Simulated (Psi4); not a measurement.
**triplet CH3I at 5 levels**

Aim: a comparison of 5 runs (U-wB97M-V/def2-SVPD, U-wB97X/def2-SVPD, UB2PLYP/def2-SVPD, UBHLYP/def2-SVPD, UCAM-B3LYP/def2-SVPD) of triplet CH3I. 

The calculation is run with Psi4 1.11.

1 further run of the same task is left out (it didn't finish).

## Step 1: The molecule

CH3I: 5 atoms, total charge 0, spin state triplet. As SMILES of the parent species, `CI`. The coordinates come from a PBE0-D4/def2-TZVP relaxation. That shape belongs to the parent species and isn't relaxed for this state.

Bond lengths: C1–I2 2.129 Å, C1–H3 1.086 Å, C1–H4 1.086 Å, C1–H5 1.086 Å. Angles: I2–C1–H3 107.7°, I2–C1–H4 107.7°, I2–C1–H5 107.7°, H3–C1–H4 111.2°, H3–C1–H5 111.2°, H4–C1–H5 111.2°.

## Step 2: A single-point energy at U-wB97M-V/def2-SVPD (core potential) (run 1)

ch3i.xyz reads:

```xyz
5
CH3I
C     -0.044100    -0.162730     0.153180
I      0.368060     1.358130    -1.278460
H      0.760650    -0.889590     0.103440
H     -0.088230     0.307420     1.130650
H     -0.996380    -0.613220    -0.108810
```

calc.py reads:

```python
import psi4

psi4.set_memory('2200 MB')
psi4.set_num_threads(1)
psi4.set_output_file('run.log', False)

with open('ch3i.xyz') as f:
    atoms = ''.join(f.readlines()[2:])
mol = psi4.geometry('0 3\n' + atoms + 'symmetry c1')

psi4.set_options({
    'basis': 'def2-SVPD',
    'reference': 'uks',
    'puream': True,
    'e_convergence': 1e-09,
    'd_convergence': 1e-08,
    'scf_type': 'pk',
    'dft_radial_points': 99,
    'dft_spherical_points': 590,
    'maxiter': 100,
})

energy_value, wavefunction = psi4.energy('WB97M-V', return_wfn=True)
print(f'WB97M-V energy: {energy_value:.10f} Eh')
for k, v in sorted(psi4.core.scalar_variables().items()):
    print(f'{k:45s} {v:18.10f}')
```

Started as:

```
$ python calc.py
```

run.log:

```text
[...]
    !!!  WARNING: ECP capability is in beta. Please check occupations closely.  !!!
[...]
  Running in c1 symmetry.
[...]
  Nuclear repulsion =   61.822912910671484
[...]
  Multiplicity = 3
[...]
  Nalpha       = 18
  Nbeta        = 16
[...]
    Number of basis functions: 79
[...]
   @UKS iter   1:  -337.01733364157110   -2.12443e+00   9.53520e-03 ADIIS/DIIS
[...]
   @UKS iter  15:  -337.35814173676533   -4.85443e-11   9.62045e-09 DIIS
[...]
   @S^2 Observed:                2.004479514E+00
[...]
  @UKS Final Energy:  -337.35814173676533
   => Energetics <=
    Nuclear Repulsion Energy =             61.8229129106714836
    One-Electron Energy =                -692.6759762807364496
    Two-Electron Energy =                 313.5290309830840556
    DFT Exchange-Correlation Energy =     -20.1652712596136432
    Empirical Dispersion Energy =           0.0000000000000000
    VV10 Nonlocal Energy =                  0.1311619098292301
    Total Energy =                       -337.3581417367653330
[...]
 Multipole Moments:
 ------------------------------------------------------------------------------------
     Multipole            Electronic (a.u.)      Nuclear  (a.u.)        Total (a.u.)
 ------------------------------------------------------------------------------------
 L = 1.  Multiply by 2.5417464519 to convert [e a0] to [Debye]
 Dipole X            :          4.4401037           -4.4814188           -0.0413151
 Dipole Y            :         16.3942369          -16.5362928           -0.1420559
 Dipole Z            :        -15.4236644           15.5662439            0.1425795
 Magnitude           :                                                    0.2054647
[...]
```

On the terminal:

```text
WB97M-V energy: -337.3581417368 Eh
CURRENT ENERGY                                   -337.3581417368
CURRENT REFERENCE ENERGY                         -337.3581417368
DD SOLVATION ENERGY                                 0.0000000000
DFT FUNCTIONAL TOTAL ENERGY                      -337.3581417368
DFT TOTAL ENERGY                                 -337.3581417368
DFT VV10 ENERGY                                     0.1311619098
DFT XC ENERGY                                     -20.1652712596
GRID ELECTRONS ALPHA                               18.0000000203
GRID ELECTRONS BETA                                16.0000000107
GRID ELECTRONS TOTAL                               34.0000000310
NUCLEAR REPULSION ENERGY                           61.8229129107
ONE-ELECTRON ENERGY                              -692.6759762807
PCM POLARIZATION ENERGY                             0.0000000000
PE ENERGY                                           0.0000000000
SCF ITERATION ENERGY                             -337.3581417368
SCF ITERATIONS                                     15.0000000000
SCF TOTAL ENERGY                                 -337.3581417368
TWO-ELECTRON ENERGY                               313.5290309831
XC GRID RADIAL POINTS                              99.0000000000
XC GRID SPHERICAL POINTS                          590.0000000000
XC GRID TOTAL POINTS                           280500.0000000000
```

It took 2.7 min on 1 thread of AMD EPYC 7R43 (Zen 3), shared host; peak memory 1.1 GiB.

## Step 3: Energy and forces at U-wB97X/def2-SVPD (core potential) (run 2)

job.dat reads:

```
memory 2200 MB

molecule {
  0 3
  C     -0.044100    -0.162730     0.153180
  I      0.368060     1.358130    -1.278460
  H      0.760650    -0.889590     0.103440
  H     -0.088230     0.307420     1.130650
  H     -0.996380    -0.613220    -0.108810
  units angstrom
  symmetry c1
  no_reorient
  no_com
}

set basis def2-SVPD
set reference uks
set puream true
set e_convergence 1e-09
set d_convergence 1e-08
set scf_type pk
set dft_radial_points 99
set dft_spherical_points 590
set maxiter 100

result, w = gradient('wb97x', return_wfn=True)
oeprop(w, 'DIPOLE', 'QUADRUPOLE', 'WIBERG_LOWDIN_INDICES')
```

Started as:

```
$ psi4 -i job.dat -o job.out -n 1
```

job.out:

```text
[...]
    !!!  WARNING: ECP capability is in beta. Please check occupations closely.  !!!
[...]
  Running in c1 symmetry.
[...]
  Nuclear repulsion =   61.822912910671484
[...]
  Multiplicity = 3
[...]
  Nalpha       = 18
  Nbeta        = 16
[...]
    Number of basis functions: 79
[...]
   @UKS iter   1:  -337.10560896631256   -2.19056e+00   9.54376e-03 ADIIS/DIIS
[...]
   @UKS iter  16:  -337.44399603227231   -2.16005e-12   5.07494e-09 DIIS
[...]
   @S^2 Observed:                2.006178864E+00
[...]
  @UKS Final Energy:  -337.44399603227231
   => Energetics <=
    Nuclear Repulsion Energy =             61.8229129106714836
    One-Electron Energy =                -692.7609993947390876
    Two-Electron Energy =                 313.4432067633219390
    DFT Exchange-Correlation Energy =     -19.9491163115266126
    Empirical Dispersion Energy =           0.0000000000000000
    VV10 Nonlocal Energy =                  0.0000000000000000
    Total Energy =                       -337.4439960322723095
[...]
  -Total Gradient:
     Atom            X                  Y                   Z
    ------   -----------------  -----------------  -----------------
       1        0.024114097483     0.055063260282    -0.049428299414
       2       -0.020037421635    -0.068345113458     0.063942222406
       3       -0.009271020763     0.008275916290    -0.002317603853
       4       -0.001992495821    -0.002058590751    -0.011586064271
       5        0.007109004790     0.006777307698    -0.000347702061
[...]
```

Wall time 48 s (1 thread of AMD EPYC 7R43 (Zen 3), shared host); peak memory 0.92 GiB.

Runs 3 to 4 aren't shown in full; the table further down has their settings and results.

## Step 4: Energy and gradient at UCAM-B3LYP/def2-SVPD (core potential) (run 5)

ch3i.xyz is that of step 2.

run.py reads:

```python
import psi4

psi4.set_memory('2200 MB')
psi4.set_num_threads(1)
psi4.core.set_output_file('output.dat', False)

with open('ch3i.xyz') as f:
    atoms = ''.join(f.readlines()[2:])
geom = psi4.geometry('0 3\n' + atoms + 'symmetry c1')

options = {'basis': 'def2-SVPD', 'reference': 'uks', 'puream': True, 'e_convergence': 1e-09, 'd_convergence': 1e-08, 'scf_type': 'pk', 'dft_radial_points': 99, 'dft_spherical_points': 590, 'maxiter': 100}
psi4.set_options(options)

e_tot, wfn = psi4.gradient("cam-b3lyp", molecule=geom, return_wfn=True)
psi4.oeprop(wfn, "MULLIKEN_CHARGES", "WIBERG_LOWDIN_INDICES", "QUADRUPOLE", title="CAM-B3LYP")
print('gradient / Eh bohr^-1')
print(e_tot.np.round(6))
print(f'energy = {wfn.energy():.10f} Eh')
```

Started as:

```
$ python run.py
```

output.dat:

```text
[...]
    !!!  WARNING: ECP capability is in beta. Please check occupations closely.  !!!
[...]
  Running in c1 symmetry.
[...]
  Nuclear repulsion =   61.822912910671484
[...]
  Multiplicity = 3
[...]
  Nalpha       = 18
  Nbeta        = 16
[...]
    Number of basis functions: 79
[...]
   @UKS iter   1:  -336.98663796595099   -1.97345e+00   1.03205e-02 DIIS/ADIIS
[...]
   @UKS iter  15:  -337.38722736036738   -6.82121e-12   5.00844e-09 DIIS
[...]
   @S^2 Observed:                2.005311418E+00
[...]
  @UKS Final Energy:  -337.38722736036738
   => Energetics <=
    Nuclear Repulsion Energy =             61.8229129106714836
    One-Electron Energy =                -692.7454887154182188
    Two-Electron Energy =                 314.3718190558387278
    DFT Exchange-Correlation Energy =     -20.8364706114593297
    Empirical Dispersion Energy =           0.0000000000000000
    VV10 Nonlocal Energy =                  0.0000000000000000
    Total Energy =                       -337.3872273603673761
[...]
  -Total Gradient:
     Atom            X                  Y                   Z
    ------   -----------------  -----------------  -----------------
       1        0.012970672818     0.062356259972    -0.045957565711
       2       -0.017904729834    -0.068352853011     0.062334335899
       3       -0.006003742126     0.006303879201    -0.003455270801
       4        0.001507083080    -0.003963441887    -0.011322353896
       5        0.009430930789     0.003656927189    -0.001599813547
[...]
```

The script printed:

```text
gradient / Eh bohr^-1
[[ 0.012971  0.062356 -0.045958]
 [-0.017905 -0.068353  0.062334]
 [-0.006004  0.006304 -0.003455]
 [ 0.001507 -0.003963 -0.011322]
 [ 0.009431  0.003657 -0.0016  ]]
energy = -337.3872273604 Eh
```

It took 51 s on 1 thread of AMD EPYC 7R43 (Zen 3), shared host; peak memory 0.93 GiB.

## Step 5: All runs side by side

```
run                                                                level      task  frozen core orbitals  energy (Eh)  dipole moment (D)  HOMO energy (eV)   ⟨S²⟩  wall time
  1                                 U-wB97M-V/def2-SVPD (core potential)    energy                     0  -337.358142               0.52             -4.91  2.004    2.7 min
  2                                   U-wB97X/def2-SVPD (core potential)  gradient                     0  -337.443996               0.57             -5.05  2.006       48 s
  3  UB2PLYP/def2-SVPD (core potential, density fitting for correlation)    energy                     5  -337.082092                  –             -3.93  2.009       29 s
  4                                    UBHLYP/def2-SVPD (core potential)    energy                     0  -337.335065               0.56             -3.96  2.007       31 s
  5                                UCAM-B3LYP/def2-SVPD (core potential)  gradient                     0  -337.387227               0.55             -4.23  2.005       51 s
```

## Step 6: Outcome

| quantity | value |
| --- | --- |
| run 5: total energy | -337.38723 Eh |
| run 5: dipole moment | 0.55 D |
| run 5: HOMO energy (highest over α and β) | -4.23 eV |
| run 5: ⟨S²⟩ | 2.005 |
| run 5: largest force on an atom | 4.845 eV/Å |

What this shows: Over runs 1, 2, 4, 5 the dipole moment (its size) runs from 0.52 D (U-wB97M-V/def2-SVPD) to 0.57 D (U-wB97X/def2-SVPD). Totals of different functionals can't be ranked against each other. All runs together took 5.4 min, the longest 2.7 min.
